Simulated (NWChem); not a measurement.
# UB97-1/cc-pVDZ/cc-pVDZ-PP (density fitting with weigend coulomb fitting, core potential, SMD hexane) run of CH3Cl2Pb− (SMILES [CH3][Pb-]([Cl])[Cl])

Aim: the vertical singlet–triplet gap of CH3Cl2Pb− at UB97-1/cc-pVDZ/cc-pVDZ-PP (density fitting with weigend coulomb fitting, core potential, SMD hexane), from 2 runs. 

Program for the calculation: NWChem 7.3.0.

### 1 The system as given

The species is CH3Cl2Pb− (7 atoms), meant as a singlet with charge -1. SMILES: `[CH3][Pb-]([Cl])[Cl]`. The shape comes from GFN2-xTB, which is rough for such elements, and wasn't checked as a minimum.

Bond lengths: C1–Pb2 2.401 Å, Pb2–Cl3 2.608 Å, Pb2–Cl4 2.609 Å, C1–H5 1.091 Å, C1–H6 1.085 Å, C1–H7 1.085 Å. Angles: C1–Pb2–Cl3 96.4°, C1–Pb2–Cl4 96.3°, Cl3–Pb2–Cl4 107.3°, Pb2–C1–H5 109.8°, Pb2–C1–H6 112.2°, Pb2–C1–H7 112.6°, H5–C1–H6 107.4°, H5–C1–H7 107.3°, H6–C1–H7 107.3°.

### 2 Energy and gradient at UB97-1/cc-pVDZ/cc-pVDZ-PP (density fitting with weigend coulomb fitting, core potential, SMD hexane)

The input, ch3cl2pb.nw:

```
start ch3cl2pb
title "CH3Cl2Pb gradient"
memory total 2900 mb
charge -1

geometry noautosym nocenter noautoz
C       -1.033460      -0.001700      -0.010310
Pb       1.161720       0.001720      -0.982990
Cl       2.046150      -2.096670       0.289000
Cl       2.035410       2.105320       0.288230
H       -1.782520      -0.144760      -0.789970
H       -1.261030       0.933400       0.491200
H       -1.166290      -0.797300       0.714840
end

basis spherical bse
C library cc-pVDZ
Pb library cc-pVDZ-PP
Cl library cc-pVDZ
H library cc-pVDZ
end

ecp bse
Pb library cc-pVDZ-PP
end

basis "cd basis" spherical
C library "weigend coulomb fitting"
Pb library "weigend coulomb fitting"
Cl library "weigend coulomb fitting"
H library "weigend coulomb fitting"
end

cosmo
do_cosmo_smd true
solvent hexane
end

dft
xc becke97-1
mult 1
odft
grid medium
convergence energy 1e-07
iterations 150
mulliken
end

task dft gradient
```

Run with:

```console
$ nwchem ch3cl2pb.nw > ch3cl2pb.out
```

Output:

```text
[...]
 **** WARNING Zero Coefficient **** on atom "              Pb"
 angular momentum value:-1  standard basis set name: "cc-pVDZ-PP"
 input line that generated warning:
  3064: 2       1.0000000              0.0000000
[...]
          Wavefunction type:  spin polarized.
          No. of atoms     :     7
          No. of electrons :    66
[...]
          Charge           :    -1
          Spin multiplicity:     1
[...]
          AO basis - number of functions:    88
[...]
              XC Information
              --------------
                  Becke 1997-1 Method XC Potential
                     Hartree-Fock (Exact) Exchange  0.210
                  Becke 1997-1 Exchange Functional  1.000
                Becke 1997-1 Correlation Potential  1.000
[...]
 d= 0,ls=0.0,diis     1  -1153.1539797012 -1.43D+03  1.22D-02  1.37D-01     5.7
[...]
 d= 0,ls=0.0,diis     7  -1153.2834030475 -5.62D-08  4.57D-07  9.20D-10    59.8
[...]
         Total DFT energy =    -1153.283403047511
      One electron energy =    -2238.823354253865
           Coulomb energy =      879.471097580445
    Exchange-Corr. energy =      -79.291798379295
 Nuclear repulsion energy =      280.760197196761
             COSMO energy =        4.600454808443
[...]
      Total Density - Mulliken Population Analysis
     ---------------------------------------------
    Atom       Charge   Shell Charges
 -----------   ------   -------------------------------------------------------
    1 C    6     6.38   2.01  0.64  0.56  2.03  1.11  0.02
    2 Pb  22    21.45   0.05  1.99  1.21  0.65  5.99  0.90  0.55  9.64  0.47
    3 Cl  17    17.60   2.00  2.03  0.93  1.01  6.00  3.03  2.60  0.01
    4 Cl  17    17.60   2.00  2.03  0.93  1.01  6.00  3.03  2.60  0.01
    5 H    1     1.00   0.74  0.22  0.03
    6 H    1     0.98   0.74  0.21  0.03
    7 H    1     0.98   0.74  0.21  0.03
[...]
      <S2> =     -0.0000 (Exact =     0.0000)
[...]
  wavefunction    = open shell
                         DFT ENERGY GRADIENTS
    atom               coordinates                        gradient
                 x          y          z           x          y          z
   1 C      -1.952956  -0.003213  -0.019483   -0.012139   0.000090   0.004886
   2 Pb      2.195332   0.003250  -1.857582    0.012345  -0.000031   0.013903
   3 Cl      3.866663  -3.962132   0.546131   -0.003213   0.007089  -0.007209
   4 Cl      3.846367   3.978478   0.544676   -0.003133  -0.007034  -0.007233
   5 H      -3.368474  -0.273557  -1.492827    0.006563   0.001779   0.010983
   6 H      -2.383001   1.763870   0.928233    0.000474  -0.014037  -0.005837
   7 H      -2.203969  -1.506679   1.350852   -0.000897   0.012143  -0.009493
[...]
```

It took 74 s on 1 thread of Intel Xeon Platinum 8488C (Sapphire Rapids), shared host; peak memory 0.14 GiB.

### 3 The triplet

The input, ch3cl2pb.xyz:

```xyz
7
CH3Cl2Pb
C     -1.033460    -0.001700    -0.010310
Pb     1.161720     0.001720    -0.982990
Cl     2.046150    -2.096670     0.289000
Cl     2.035410     2.105320     0.288230
H     -1.782520    -0.144760    -0.789970
H     -1.261030     0.933400     0.491200
H     -1.166290    -0.797300     0.714840
```

The input, ch3cl2pb.nw:

```
start ch3cl2pb
title "CH3Cl2Pb"
memory stack 1160 mb heap 290 mb global 1450 mb
charge -1

geometry units angstroms noautosym nocenter noautoz
  load ch3cl2pb.xyz
end

basis "ao basis" spherical bse
  * library cc-pVDZ except Pb
  Pb library cc-pVDZ-PP
end

ecp bse
  Pb library cc-pVDZ-PP
end

basis "cd basis" spherical
  * library "weigend coulomb fitting"
end

cosmo
  do_cosmo_smd true
  solvent hexane
end

dft
  xc becke97-1
  mult 3
  grid medium
  convergence energy 1e-07
  iterations 150
  mulliken
  print medium
end

task dft gradient
```

Run with:

```console
$ nwchem ch3cl2pb.nw > ch3cl2pb.out
```

Output:

```text
[...]
 **** WARNING Zero Coefficient **** on atom "              Pb"
 angular momentum value:-1  standard basis set name: "cc-pVDZ-PP"
 input line that generated warning:
  3064: 2       1.0000000              0.0000000
[...]
          Wavefunction type:  spin polarized.
          No. of atoms     :     7
          No. of electrons :    66
[...]
          Charge           :    -1
          Spin multiplicity:     3
[...]
          AO basis - number of functions:    88
[...]
              XC Information
              --------------
                  Becke 1997-1 Method XC Potential
                     Hartree-Fock (Exact) Exchange  0.210
                  Becke 1997-1 Exchange Functional  1.000
                Becke 1997-1 Correlation Potential  1.000
[...]
 d= 0,ls=0.0,diis     1  -1152.9961729543 -1.43D+03  2.06D-02  1.63D-01     5.9
[...]
 d= 0,ls=0.0,diis     8  -1153.1487795319  4.63D-09  4.41D-06  7.37D-09    78.5
[...]
         Total DFT energy =    -1153.148779531946
      One electron energy =    -2238.665246455208
           Coulomb energy =      879.294131251724
    Exchange-Corr. energy =      -79.248151542986
 Nuclear repulsion energy =      280.760197196761
             COSMO energy =        4.710290017762
[...]
      Total Density - Mulliken Population Analysis
     ---------------------------------------------
    Atom       Charge   Shell Charges
 -----------   ------   -------------------------------------------------------
    1 C    6     6.25   2.01  0.66  0.54  2.00  1.01  0.02
    2 Pb  22    21.82   0.05  1.99  1.15  0.60  5.99  1.00  0.93  9.64  0.47
    3 Cl  17    17.55   2.00  2.03  0.94  1.00  6.00  3.01  2.56  0.01
    4 Cl  17    17.55   2.00  2.03  0.94  1.00  6.00  3.01  2.56  0.01
    5 H    1     0.95   0.74  0.18  0.03
    6 H    1     0.94   0.74  0.18  0.03
    7 H    1     0.94   0.74  0.18  0.03
[...]
      <S2> =      2.0073 (Exact =     2.0000)
[...]
  wavefunction    = open shell
                         DFT ENERGY GRADIENTS
    atom               coordinates                        gradient
                 x          y          z           x          y          z
   1 C      -1.952956  -0.003213  -0.019483    0.021636   0.001054   0.005694
   2 Pb      2.195332   0.003250  -1.857582    0.009408  -0.001075   0.002409
   3 Cl      3.866663  -3.962132   0.546131   -0.006271   0.029226  -0.004375
   4 Cl      3.846367   3.978478   0.544676   -0.005904  -0.028515  -0.004002
   5 H      -3.368474  -0.273557  -1.492827    0.001338   0.001216   0.009978
   6 H      -2.383001   1.763870   0.928233   -0.009018  -0.015887  -0.002606
   7 H      -2.203969  -1.506679   1.350852   -0.011189   0.013980  -0.007098
[...]
```

Wall time 93 s (1 thread of Intel Xeon Platinum 8488C (Sapphire Rapids), shared host); peak memory 0.14 GiB.

### 4 Results

Level: UB97-1/cc-pVDZ/cc-pVDZ-PP (density fitting with weigend coulomb fitting, core potential, SMD hexane).

| quantity | value |
| --- | --- |
| singlet: total energy | -1153.28340 Eh |
| singlet: HOMO energy | -3.27 eV |
| singlet: LUMO energy | 1.77 eV |
| singlet: HOMO–LUMO gap (to an unbound level, set by the basis) | 5.05 eV |
| singlet: solvent term in the energy | -106.1 kJ/mol |
| singlet: largest force on an atom | 0.956 eV/Å |
| triplet: total energy | -1153.14878 Eh |
| triplet: HOMO energy (highest over α and β) | 0.25 eV |
| triplet: solvent term in the energy | -109.9 kJ/mol |
| triplet: ⟨S²⟩ | 2.007 |
| triplet: largest force on an atom | 1.553 eV/Å |
| vertical energy of the triplet above the singlet | 3.663 eV |

At this shape the triplet lies 3.66 eV (353 kJ/mol) above the singlet. For an anion a state so high probably lies above electron detachment. The largest force (singlet) is 0.96 eV/Å: the shape isn't a stationary point for this species at this level. Mulliken charges (triplet) run from -0.55 on Cl3 to +0.18 on Pb2; they depend strongly on the basis. The HOMO (triplet) lies at positive energy, 0.25 eV; only total energies tell whether the electron is bound.
